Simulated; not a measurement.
# IrRu3: properties of a relaxed candidate, part 2 of 3

Aim: for this structure of IrRu3, see whether it has a gap, which orbitals make up the states near it and how charge is shared, tighten the relaxation, test it by its phonons and get its elastic tensor.

DFT PBE, scalar-relativistic, plane waves, PAW. The steps go on from the part before.

**3. A stricter relaxation, on the response runs' mesh and smearing**

input.yaml reads:

```yaml
crystal:
  lattice:
    - [-1.9117898, 1.9117898, 3.8232846]
    - [1.9117898, -1.9117898, 3.8232846]
    - [1.9117898, 1.9117898, -3.8232846]
  atoms:
    - { symbol: Ru, position: [0.75, 0.25, 0.5] }
    - { symbol: Ru, position: [0.25, 0.75, 0.5] }
    - { symbol: Ru, position: [0.0, 0.0, 0.0] }
    - { symbol: Ir, position: [0.5, 0.5, 0.0] }
basis:
  ecutwfc: 420
kpoints:
  mp_grid: { grid: [18, 18, 18] }
hamiltonian:
  xc: pbe
scf:
  occupations: { method: fermi_dirac, width: 0.15 }
output:
  forces: true
  stress: true
  eigenvalues: true
relax:
  adjacent_minimum: "off"
  f_tol: 0.001
  max_steps: 60
  cell: { stress_tol: 0.01 }
```

Run with:

```console
> dft run input.yaml --threads 1 --pin off --max-ram 3072MiB --backend cpu --events-out ev --progress --plain --runs-dir out
```

The log of the run:

```text
Warning: RAYON_NUM_THREADS=1 ignored (pool sized by the plan → 1); use --threads N
band count auto-derived: 40 (N_el = 65.0; filled up to band 33; 39 by the electrons, moments and atoms)
Engine: dft, aarch64-unknown-linux-gnu
Pseudopotentials: kind: paw
Pseudopotential: Ru, paw, valence charge 16, recommended cutoff 420 eV (normal), Ru.paw
Pseudopotential: Ir, paw, valence charge 17, recommended cutoff 420 eV (normal), Ir.paw
Functional definition: PBE
  parameter kappa = 0.804
  parameter beta = 0.06672455060314922
  exchange = pbe_x(kappa = kappa, mu = beta*pi^2/3)
  correlation = pbe_c(beta = beta)
Crystal: 4 atoms, lattice volume = 55.896 Å³
Basis set: ecut = 420 eV, 1065 PW (Γ), exchange–correlation on 64×64×64 points (8 copies of the dense FFT grid, shifted against one another)
Bands: 40, of which v1, the nominal top of the filled ones, is band 33 counted from 1 (32 counted from 0)
Symmetry: 16 space group operations
Space group: I4/mmm (ITA 139), of the structure as read, at distance tolerance 3.8e-5 Å
k-points: 480 of 5832
Non-local potential: Ru, projectors of the file, l = 0: 3, l = 1: 2, l = 2: 2, l = 3: 1
Non-local potential: Ir, projectors of the file, l = 0: 3, l = 1: 2, l = 2: 2, l = 3: 1
PAW form: soft (Blöchl's): semilocal exchange-correlation on the pseudo side does not see the compensation charge
PAW one-centre angular grid: Ru, 590 points (default); XC on 64 Gauss nodes
PAW one-centre angular grid: Ir, 590 points (default); XC on 64 Gauss nodes
Initial density: superposition of atomic densities (neutral atoms: chi_scale 0, normalization atom), corrected by the library's trained network
Initial wavefunctions: pseudopotential atomic-orbital guess
Functional: x = pbe(κ = 0.804, μ = 0.2195149727645171), c = pbe(β = 0.06672455060314922)
SCF iter   1: F=—  HF=-29571.428874 eV  |F-HF|=—  |Δ(HF+E_count)|=         —  Δρ=6.97e-3  dr2=2.49e-2  ethr=1.77e-3  ⟨swp⟩=5.1  Hψ=60885  notcnv=0
preconditioner: auto → Kerker (q_TF=auto, 2.798 Å⁻¹)  [metal: Δε(μ)=0.002 eV  Ē_g=5.830 eV  σ=0.150 eV  W_gap=0.00  n_scr=14 (ndim 8)  ℏωp=28.5 eV  f_vac=0.000  D(μ)=4.13/eV (n_scr^D=36)]
SCF iter   2: F=—  HF=-29571.431145 eV  |F-HF|=—  |Δ(HF+E_count)|=   2.27e-3  Δρ=3.85e-3  dr2=7.62e-3  ethr=3.83e-5  ⟨swp⟩=2.4  Hψ=34316  notcnv=0
SCF iter   3: F=—  HF=-29571.431242 eV  |F-HF|=—  |Δ(HF+E_count)|=   9.73e-5  Δρ=3.87e-4  dr2=7.67e-5  ethr=1.17e-5  ⟨swp⟩=1.1  Hψ=19285  notcnv=0
SCF iter   4: F=—  HF=-29571.431207 eV  |F-HF|=—  |Δ(HF+E_count)|=   3.53e-5  Δρ=1.27e-4  dr2=1.51e-5  ethr=1.18e-7  ⟨swp⟩=2.0  Hψ=34291  notcnv=0
SCF iter   5: F=—  HF=-29571.431204 eV  |F-HF|=—  |Δ(HF+E_count)|=   2.31e-6  Δρ=3.85e-5  dr2=5.39e-7  ethr=2.33e-8  ⟨swp⟩=2.5  Hψ=26724  notcnv=0
SCF iter   6: F=-29571.431204 eV  HF=-29571.431204 eV  |F-HF|=3.71e-9  |Δ(HF+E_count)|=   5.38e-9  Δρ=7.67e-6  dr2=2.02e-8  ethr=1.54e-10  ⟨swp⟩=5.0  Hψ=75563  notcnv=0
SCF 1 converged in 6 iterations: F = -29571.431204 eV  dr2 = 2.02e-8
relax step   1: F+E_penalty+E_count = -29571.43120439 eV  Δ(F+E_penalty+E_count) = +0.000e0 eV  max|allowed force component| = 2.168e-18 eV/Å  Δτ_max = 0.0000 Å  P = +0.660 GPa  Ω = 55.896 Å³  (6 SCF iters, dr2 threshold 1.00e-7 eV, accepted)
Crystal: 4 atoms, lattice volume = 56.172 Å³
Initial density: handed on by an earlier stage of this run
Initial wavefunctions: those handed on with the density
iter 1 solved again at ethr=2.27e-7 eV; its pass at ethr=3.10e-3 eV (dr2=1.47e-4 eV) is discarded
SCF iter   1: F=—  HF=-29571.430900 eV  |F-HF|=—  |Δ(HF+E_count)|=         —  Δρ=4.41e-4  dr2=1.49e-4  ethr=2.27e-7  ⟨swp⟩=2.0  Hψ=77881  notcnv=0
preconditioner: auto → Kerker (q_TF=auto, 2.795 Å⁻¹)  [metal: Δε(μ)=0.001 eV  Ē_g=5.796 eV  σ=0.150 eV  W_gap=0.00  n_scr=14 (ndim 8)  ℏωp=28.5 eV  f_vac=0.000  D(μ)=4.17/eV (n_scr^D=36)]
SCF iter   2: F=—  HF=-29571.430884 eV  |F-HF|=—  |Δ(HF+E_count)|=   1.64e-5  Δρ=2.43e-4  dr2=4.23e-5  ethr=2.27e-7  ⟨swp⟩=1.0  Hψ=19200  notcnv=0
SCF iter   3: F=—  HF=-29571.430879 eV  |F-HF|=—  |Δ(HF+E_count)|=   4.85e-6  Δρ=3.59e-5  dr2=6.57e-7  ethr=6.51e-8  ⟨swp⟩=1.7  Hψ=23371  notcnv=0
iter 4 did not close the SCF: its close was put off for the readings that it lacked (scf_convergence_deferred on its scf_iter line)
SCF iter   4: F=-29571.430879 eV  HF=-29571.430879 eV  |F-HF|=2.54e-9  |Δ(HF+E_count)|=   8.69e-8  Δρ=5.96e-6  dr2=1.62e-8  ethr=1.01e-9  ⟨swp⟩=2.2  Hψ=31661  notcnv=0
iter 5 did not close the SCF: its close was put off for the readings that it lacked (scf_convergence_deferred on its scf_iter line)
SCF iter   5: F=-29571.430879 eV  HF=-29571.430879 eV  |F-HF|=4.00e-10  |Δ(HF+E_count)|=  8.44e-10  Δρ=1.35e-6  dr2=1.02e-9  ethr=2.49e-11  ⟨swp⟩=2.3  Hψ=34566  notcnv=0
SCF iter   6: F=-29571.430879 eV  HF=-29571.430879 eV  |F-HF|=2.91e-11  |Δ(HF+E_count)|=  2.18e-11  Δρ=3.11e-7  dr2=5.51e-11  ethr=1.57e-12  ⟨swp⟩=1.0  Hψ=47203  notcnv=0
SCF 2 converged in 6 iterations: F = -29571.430879 eV  dr2 = 5.51e-11
relax step   2: F+E_penalty+E_count = -29571.43087893 eV  Δ(F+E_penalty+E_count) = +3.255e-4 eV  max|allowed force component| = 5.204e-18 eV/Å  Δτ_max = 0.0000 Å  P = -0.886 GPa  Ω = 56.172 Å³  energy of the carried Pulay correction = -1.254e-4 eV  (6 SCF iters, dr2 threshold 4.00e-7 eV, rejected (line search))
Crystal: 4 atoms, lattice volume = 56.013 Å³
iter 1 solved again at ethr=7.67e-8 eV; its pass at ethr=3.10e-3 eV (dr2=4.98e-5 eV) is discarded
SCF iter   1: F=—  HF=-29571.431401 eV  |F-HF|=—  |Δ(HF+E_count)|=         —  Δρ=2.54e-4  dr2=4.86e-5  ethr=7.67e-8  ⟨swp⟩=2.1  Hψ=76959  notcnv=0
preconditioner: auto → Kerker (q_TF=auto, 2.797 Å⁻¹)  [metal: Δε(μ)=0.003 eV  Ē_g=5.819 eV  σ=0.150 eV  W_gap=0.00  n_scr=14 (ndim 8)  ℏωp=28.5 eV  f_vac=0.000  D(μ)=4.15/eV (n_scr^D=36)]
SCF iter   2: F=—  HF=-29571.431398 eV  |F-HF|=—  |Δ(HF+E_count)|=   2.89e-6  Δρ=1.40e-4  dr2=1.39e-5  ethr=7.48e-8  ⟨swp⟩=1.0  Hψ=19200  notcnv=0
SCF iter   3: F=—  HF=-29571.431394 eV  |F-HF|=—  |Δ(HF+E_count)|=   4.79e-6  Δρ=2.04e-5  dr2=2.06e-7  ethr=2.14e-8  ⟨swp⟩=1.9  Hψ=24760  notcnv=0
SCF iter   4: F=—  HF=-29571.431393 eV  |F-HF|=—  |Δ(HF+E_count)|=   8.62e-7  Δρ=3.26e-6  dr2=4.63e-9  ethr=3.17e-10  ⟨swp⟩=2.2  Hψ=32199  notcnv=0
SCF iter   5: F=—  HF=-29571.431393 eV  |F-HF|=—  |Δ(HF+E_count)|=  2.95e-10  Δρ=7.89e-7  dr2=3.52e-10  ethr=7.12e-12  ⟨swp⟩=2.4  Hψ=34676  notcnv=0
SCF iter   6: F=—  HF=-29571.431393 eV  |F-HF|=—  |Δ(HF+E_count)|=  1.09e-11  Δρ=1.62e-7  dr2=1.37e-11  ethr=1.00e-12  ⟨swp⟩=1.1  Hψ=19316  notcnv=0
SCF iter   7: F=-29571.431393 eV  HF=-29571.431393 eV  |F-HF|=1.82e-11  |Δ(HF+E_count)|=  7.28e-12  Δρ=2.64e-8  dr2=2.13e-13  ethr=1.00e-12  ⟨swp⟩=5.0  Hψ=76330  notcnv=0
SCF 3 converged in 7 iterations: F = -29571.431393 eV  dr2 = 2.13e-13
relax step   3: F+E_penalty+E_count = -29571.43139282 eV  Δ(F+E_penalty+E_count) = -1.884e-4 eV  max|allowed force component| = 8.240e-18 eV/Å  Δτ_max = 0.0000 Å  P = -0.004 GPa  Ω = 56.013 Å³  energy of the carried Pulay correction = -5.348e-5 eV  (7 SCF iters, accepted)
Initial wavefunctions: pseudopotential atomic-orbital guess (no wavefunctions were taken with the density)
iter 1 solved again at ethr=3.57e-8 eV; its pass at ethr=3.10e-3 eV (dr2=2.32e-5 eV) is discarded
SCF iter   1: F=—  HF=-29571.431448 eV  |F-HF|=—  |Δ(HF+E_count)|=         —  Δρ=6.20e-6  dr2=3.88e-9  ethr=3.57e-8  ⟨swp⟩=3.3  Hψ=116979  notcnv=0
preconditioner: auto → Kerker (q_TF=auto, 2.797 Å⁻¹)  [metal: Δε(μ)=0.002 eV  Ē_g=5.819 eV  σ=0.150 eV  W_gap=0.00  n_scr=14 (ndim 8)  ℏωp=28.5 eV  f_vac=0.000  D(μ)=4.15/eV (n_scr^D=36)]
SCF iter   2: F=—  HF=-29571.431445 eV  |F-HF|=—  |Δ(HF+E_count)|=   3.01e-6  Δρ=3.44e-6  dr2=1.02e-9  ethr=5.97e-12  ⟨swp⟩=3.0  Hψ=43718  notcnv=0
SCF iter   3: F=—  HF=-29571.431445 eV  |F-HF|=—  |Δ(HF+E_count)|=  1.31e-10  Δρ=3.54e-7  dr2=1.84e-11  ethr=1.58e-12  ⟨swp⟩=3.0  Hψ=34931  notcnv=0
SCF iter   4: F=—  HF=-29571.431445 eV  |F-HF|=—  |Δ(HF+E_count)|=    0.00e0  Δρ=6.97e-8  dr2=2.71e-12  ethr=1.00e-12  ⟨swp⟩=1.0  Hψ=19200  notcnv=0
iter 5 did not close the SCF: its close was put off for the readings that it lacked (scf_convergence_deferred on its scf_iter line)
SCF iter   5: F=-29571.431445 eV  HF=-29571.431445 eV  |F-HF|=7.28e-12  |Δ(HF+E_count)|=  7.28e-12  Δρ=1.16e-8  dr2=6.63e-14  ethr=1.00e-12  ⟨swp⟩=1.0  Hψ=19200  notcnv=0
iter 6 did not close the SCF: its close was put off for the readings that it lacked (scf_convergence_deferred on its scf_iter line)
SCF iter   6: F=-29571.431445 eV  HF=-29571.431445 eV  |F-HF|=7.28e-12  |Δ(HF+E_count)|=  7.28e-12  Δρ=1.61e-9  dr2=6.50e-16  ethr=1.00e-12  ⟨swp⟩=1.0  Hψ=19200  notcnv=0
iter 7 did not close the SCF: its close was put off for the readings that it lacked (scf_convergence_deferred on its scf_iter line)
SCF iter   7: F=-29571.431445 eV  HF=-29571.431445 eV  |F-HF|=7.28e-12  |Δ(HF+E_count)|=    0.00e0  Δρ=5.35e-10  dr2=1.59e-16  ethr=1.00e-12  ⟨swp⟩=1.0  Hψ=19200  notcnv=0
iter 8 did not close the SCF: its close was put off for the readings that it lacked (scf_convergence_deferred on its scf_iter line)
SCF iter   8: F=-29571.431445 eV  HF=-29571.431445 eV  |F-HF|=3.64e-12  |Δ(HF+E_count)|=  3.64e-12  Δρ=2.12e-10  dr2=1.52e-17  ethr=1.00e-12  ⟨swp⟩=1.0  Hψ=19200  notcnv=0
SCF iter   9: F=-29571.431445 eV  HF=-29571.431445 eV  |F-HF|=3.64e-12  |Δ(HF+E_count)|=    0.00e0  Δρ=2.85e-11  dr2=2.32e-19  ethr=1.00e-12  ⟨swp⟩=2.0  Hψ=41776  notcnv=0
SCF 4 converged in 9 iterations: F = -29571.431445 eV  dr2 = 2.32e-19
relax step   4: F+E_penalty+E_count = -29571.43144514 eV  Δ(F+E_penalty+E_count) = -5.232e-5 eV  max|allowed force component| = 6.939e-18 eV/Å  Δτ_max = 0.0000 Å  P = -0.005 GPa  Ω = 56.013 Å³  stress off target by 5.31e-3 GPa  SCF on the basis re-selected at this cell (its energy is not comparable with the rows above)  (9 SCF iters)
basis re-selected at this cell: Δ(F+E_penalty+E_count) = -5.232e-5 eV, ΔP = -0.002 GPa vs the last step (what re-selecting the basis moved, of the pressure what is left beyond the Pulay correction that the steps carried, after the strain that the cell walked since its last selection, with what the two solves' SCF thresholds leave and, on support functions, any second-order correction that the steps lacked; it is no measure of the basis error at this ecutwfc). This SCF's stress stands 5.31e-3 GPa from its target on what of the cell is left free (relax.cell.stress_tol is 1.00e-2 GPa) and its largest allowed force component is 6.94e-18 eV/Å (relax.f_tol is 1.00e-3 eV/Å): within both
SCF converged after 9 iterations
Free energy (F): -29571.431445 eV
Harris-Foulkes:  -29571.431445 eV  (|F-HF|=3.64e-12)
Internal energy: -29571.122492 eV  (E = F + TS)
E sigma→0 (E₀):  -29571.276969 eV
Entropy (-TS):   -0.308953 eV (-77.238 meV/atom)
Fermi energy:    23.428557 eV
--- Per-component energies (eV) ---
  E_band       = -276.561266
  E_kinetic    = 2162.653219
  E_local      = -4923.239725  (includes V_loc(G=0)·N_el)
  E_nonlocal   = 1102.245468
  E_hartree    = 1647.622677
  E_xc         = -838.917569
  E_vxc        = -1016.860214  (∫ρ·V_xc dr)
  E_paw        = -19605.451791  (= ΣΔE_a)
  E_vpaw       = -896.604908  (= ΣTr[D̂ρ^β])
  E_aug_tail   = -0.000461  (compensation charges beyond the density's cutoff)
  E_ewald      = -9116.034312
  E_smearing   = -0.308953  (= −TS)
  E_closure    = -0.000000  (closes the sum)
  Σ components = -29571.431445   (vs F -29571.431445, Δ=0.00e0)
--- Forces (eV/Å), atoms counted from 1 ---
  atom   1  Ru    -0.00000000     0.00000000     0.00000000
  atom   2  Ru     0.00000000     0.00000000    -0.00000000
  atom   3  Ru    -0.00000000     0.00000000    -0.00000000
  atom   4  Ir     0.00000000     0.00000000     0.00000000
  max |Σ_I F_I| component: 1.04e-17 eV/Å
--- Stress (GPa, compression-positive) ---
       -0.005314       0.000000       0.000000
        0.000000      -0.005314       0.000000
        0.000000      -0.000000      -0.004924
  P = ⅓ Tr σ = -0.0052 GPa (-0.052 kbar)
--- Band table (eV; the first three rows and the last of 480) ---
  k-point 0: bands = ["-69.0847", "-49.5753", "-49.4226", "-49.4083", "-25.9615", "-25.9560", "-25.9560", "-19.8000", "-19.6958", "-19.6958", "-19.5088", "-19.5088", "-19.4366", "-19.1757", "-19.1757", "-19.1578", "14.7405", "16.8639", "17.3147", "18.1047", "18.5359", "19.4912", "19.4912", "19.8832", "19.8832", "20.6391", "20.7053", "20.7053", "22.4459", "22.8291", "23.0666", "23.1248", "24.8975", "25.4208", "25.4484", "25.4484", "25.4804", "26.5542", "33.0797", "33.0797"]
  k-point 1: bands = ["-69.0847", "-49.5731", "-49.4241", "-49.4088", "-25.9614", "-25.9564", "-25.9555", "-19.8059", "-19.6885", "-19.6811", "-19.5283", "-19.5114", "-19.4181", "-19.1910", "-19.1747", "-19.1598", "14.8274", "16.9274", "17.3770", "18.1614", "18.5856", "19.4125", "19.5496", "19.7701", "19.9426", "20.6623", "20.6866", "20.7287", "22.4676", "22.8383", "23.0172", "23.1259", "24.7562", "24.7899", "25.2801", "25.3541", "25.4093", "27.3234", "32.2544", "32.7462"]
  k-point 2: bands = ["-69.0847", "-49.5668", "-49.4287", "-49.4105", "-25.9611", "-25.9577", "-25.9542", "-19.8200", "-19.6696", "-19.6383", "-19.5643", "-19.5188", "-19.3845", "-19.2343", "-19.1719", "-19.1657", "15.0813", "17.0976", "17.5741", "18.3281", "18.7309", "19.1905", "19.4689", "19.7122", "20.1196", "20.5564", "20.8074", "20.8162", "22.4638", "22.8105", "22.8787", "23.1348", "23.7838", "24.4948", "24.9582", "25.0613", "25.2923", "28.5256", "31.6582", "31.9446"]
  k-point 479: bands = ["-69.0846", "-49.5292", "-49.4553", "-49.4230", "-25.9585", "-25.9585", "-25.9495", "-19.7921", "-19.7921", "-19.5484", "-19.4466", "-19.4238", "-19.3411", "-19.3411", "-19.2389", "-19.2389", "16.6742", "16.7638", "17.1081", "17.3200", "17.3200", "17.8377", "18.4700", "19.0291", "21.4491", "21.8560", "22.3605", "22.3605", "22.5951", "22.5951", "23.8211", "24.0055", "24.8767", "24.9169", "25.4159", "25.4500", "25.4500", "25.4758", "26.5452", "26.5452"]
--- Relaxed structure (3 steps of the walk, 2 accepted, 1 SCFs on fresh bases) ---
  F+E_penalty+E_count = -29571.43144514 eV   max|allowed force component| = 6.939e-18 eV/Å   (the final SCF, on the basis selected at the relaxed cell)
  cell:  # Å, volume = 56.0131 Å³
    - [-1.913257640559772, 1.913257640559772, 3.8254504612922693]
    - [1.913257640559772, -1.913257640559772, 3.8254504612922693]
    - [1.913257640559772, 1.913257640559772, -3.8254504612922693]
  atoms:
    - { symbol: Ru, position: [0.7499999999999999, 0.25000000000000006, 0.49999999999999994] }
    - { symbol: Ru, position: [0.25000000000000006, 0.7499999999999999, 0.49999999999999994] }
    - { symbol: Ru, position: [-1.7216245124345808e-37, -7.685823716225808e-37, -9.40744822866039e-37] }
    - { symbol: Ir, position: [0.5, 0.5, -8.347672789004384e-37] }
```

Wall time 3.1 min (1 thread of Arm Neoverse V2, shared host); peak memory 0.95 GiB.

Relaxation path:

```csv
step,E - E(step 1) (eV/cell),largest force component (eV/Å),pressure (GPa),volume (Å³)
1,0.0000,0.0000,0.66,55.90
2,0.0003,0.0000,-0.89,56.17
3,-0.0002,0.0000,0.00,56.01
4,-0.0002,0.0000,-0.01,56.01
```

Step 1 is the start. Step 4 repeats the geometry before it on a plane-wave basis chosen anew for that cell, so its energy need not be comparable with the rows above. Step 2 was tried and not accepted.

Lengths and angles in the start's conventional setting:

|  | before | after | change |
| --- | --- | --- | --- |
| a (Å) | 3.824 | 3.827 | +0.1 % |
| b (Å) | 3.824 | 3.827 | +0.1 % |
| c (Å) | 7.647 | 7.651 | +0.1 % |
| volume (Å³/atom) | 13.97 | 14.00 | +0.2 % |
| shortest distance (Å) | 2.704 | 2.705 | +0.1 % |
| space group (0.01 Å) | I4/mmm | I4/mmm | same |

The run keeps the 16 symmetry operations of the start, so it could not have lowered the symmetry.

**4. Linear response at Γ**

input.yaml reads:

```yaml
crystal:
  lattice:
    - [-1.9132576406, 1.9132576406, 3.8254504613]
    - [1.9132576406, -1.9132576406, 3.8254504613]
    - [1.9132576406, 1.9132576406, -3.8254504613]
  atoms:
    - { symbol: Ru, position: [0.75, 0.25, 0.5] }
    - { symbol: Ru, position: [0.25, 0.75, 0.5] }
    - { symbol: Ru, position: [0.0, 0.0, 0.0] }
    - { symbol: Ir, position: [0.5, 0.5, 0.0] }
basis:
  ecutwfc: 420
kpoints:
  mp_grid: { grid: [18, 18, 18] }
hamiltonian:
  xc: pbe
scf:
  occupations: { method: fermi_dirac, width: 0.15 }
output:
  eigenvalues: true
phonons:
  method: dfpt
  eigenvectors: true
```

Run with:

```console
> dft run input.yaml --threads 1 --pin off --max-ram 3072MiB --backend cpu --events-out ev --progress --plain --runs-dir out
```

The log of the run:

```text
Warning: RAYON_NUM_THREADS=1 ignored (pool sized by the plan → 1); use --threads N
band count auto-derived: 40 (N_el = 65.0; filled up to band 33; 39 by the electrons, moments and atoms)
zone centre: on kpoints.mp_grid the ground state, and the responses unless they are solved on pairs of k-points, stand on 865 of the mesh's 5832 k-points, reduced under 4 symmetry operations, with k and −k counted as one. Each operation leaves every solved displacement unchanged or reverses it
[... 9 set-up lines as earlier in the session ...]
Crystal: 4 atoms, lattice volume = 56.013 Å³
Basis set: ecut = 420 eV, 1065 PW (Γ), exchange–correlation on 64×64×64 points (8 copies of the dense FFT grid, shifted against one another)
Bands: 40, of which v1, the nominal top of the filled ones, is band 33 counted from 1 (32 counted from 0)
[... 1 set-up line as earlier in the session ...]
k-points: 865 of 5832 (irreducible under 4 space group operations, time reversal used)
[... 8 set-up lines as earlier in the session ...]
SCF iter   1: F=—  HF=-29571.429111 eV  |F-HF|=—  |Δ(HF+E_count)|=         —  Δρ=6.98e-3  dr2=2.52e-2  ethr=1.77e-3  ⟨swp⟩=5.1  Hψ=109604  notcnv=0
preconditioner: auto → Kerker (q_TF=auto, 2.797 Å⁻¹)  [metal: Δε(μ)=0.002 eV  Ē_g=5.814 eV  σ=0.150 eV  W_gap=0.00  n_scr=14 (ndim 8)  ℏωp=28.5 eV  f_vac=0.000  D(μ)=4.15/eV (n_scr^D=36)]
SCF iter   2: F=—  HF=-29571.431388 eV  |F-HF|=—  |Δ(HF+E_count)|=   2.28e-3  Δρ=3.86e-3  dr2=7.72e-3  ethr=3.88e-5  ⟨swp⟩=2.4  Hψ=61587  notcnv=0
SCF iter   3: F=—  HF=-29571.431482 eV  |F-HF|=—  |Δ(HF+E_count)|=   9.40e-5  Δρ=3.88e-4  dr2=7.76e-5  ethr=1.19e-5  ⟨swp⟩=1.1  Hψ=34734  notcnv=0
SCF iter   4: F=—  HF=-29571.431449 eV  |F-HF|=—  |Δ(HF+E_count)|=   3.30e-5  Δρ=1.28e-4  dr2=1.53e-5  ethr=1.19e-7  ⟨swp⟩=2.0  Hψ=61919  notcnv=0
SCF iter   5: F=—  HF=-29571.431447 eV  |F-HF|=—  |Δ(HF+E_count)|=   1.34e-6  Δρ=3.85e-5  dr2=5.40e-7  ethr=2.35e-8  ⟨swp⟩=2.5  Hψ=48159  notcnv=0
SCF iter   6: F=—  HF=-29571.431445 eV  |F-HF|=—  |Δ(HF+E_count)|=   2.31e-6  Δρ=7.73e-6  dr2=2.07e-8  ethr=8.30e-10  ⟨swp⟩=2.4  Hψ=59293  notcnv=0
SCF iter   7: F=—  HF=-29571.431445 eV  |F-HF|=—  |Δ(HF+E_count)|=   1.11e-9  Δρ=1.91e-6  dr2=1.58e-9  ethr=3.18e-11  ⟨swp⟩=2.2  Hψ=56465  notcnv=0
SCF iter   8: F=—  HF=-29571.431445 eV  |F-HF|=—  |Δ(HF+E_count)|=  7.28e-12  Δρ=3.35e-7  dr2=6.05e-11  ethr=2.44e-12  ⟨swp⟩=2.4  Hψ=47390  notcnv=0
SCF iter   9: F=-29571.431445 eV  HF=-29571.431445 eV  |F-HF|=7.28e-12  |Δ(HF+E_count)|=  2.18e-11  Δρ=6.52e-8  dr2=1.60e-12  ethr=1.00e-12  ⟨swp⟩=5.2  Hψ=141791  notcnv=0
SCF 1 converged in 9 iterations: F = -29571.431445 eV  dr2 = 1.60e-12
DFPT response loops at Γ: preconditioner auto → Kerker (q_TF=auto, 2.797 Å⁻¹) (partly filled bands, converged f_vac=0.000); β = 1.00, the filter's whole step (`scf.mixing.beta` (0.50) is not read by the response loops under this deck's `scf.mixing.preconditioner`; to damp them name `kerker` or `kerker_dos`, under which they read `scf.mixing.beta`, and type it under 1.00, their step now; both keys bind the ground state too); Broyden in place of MSR1
the response loops of the zone centre start from zero, take more passes and end by a threshold: the memory limit or budget leaves too little room for the subspace of the ground state's own states beside the solves, or none could be made (phonons.method)
```

It took 23 min on 1 thread of Arm Neoverse V2, shared host.

The run hit its time limit, so its numbers aren't used.

(Part 2 of 3 ends here.)
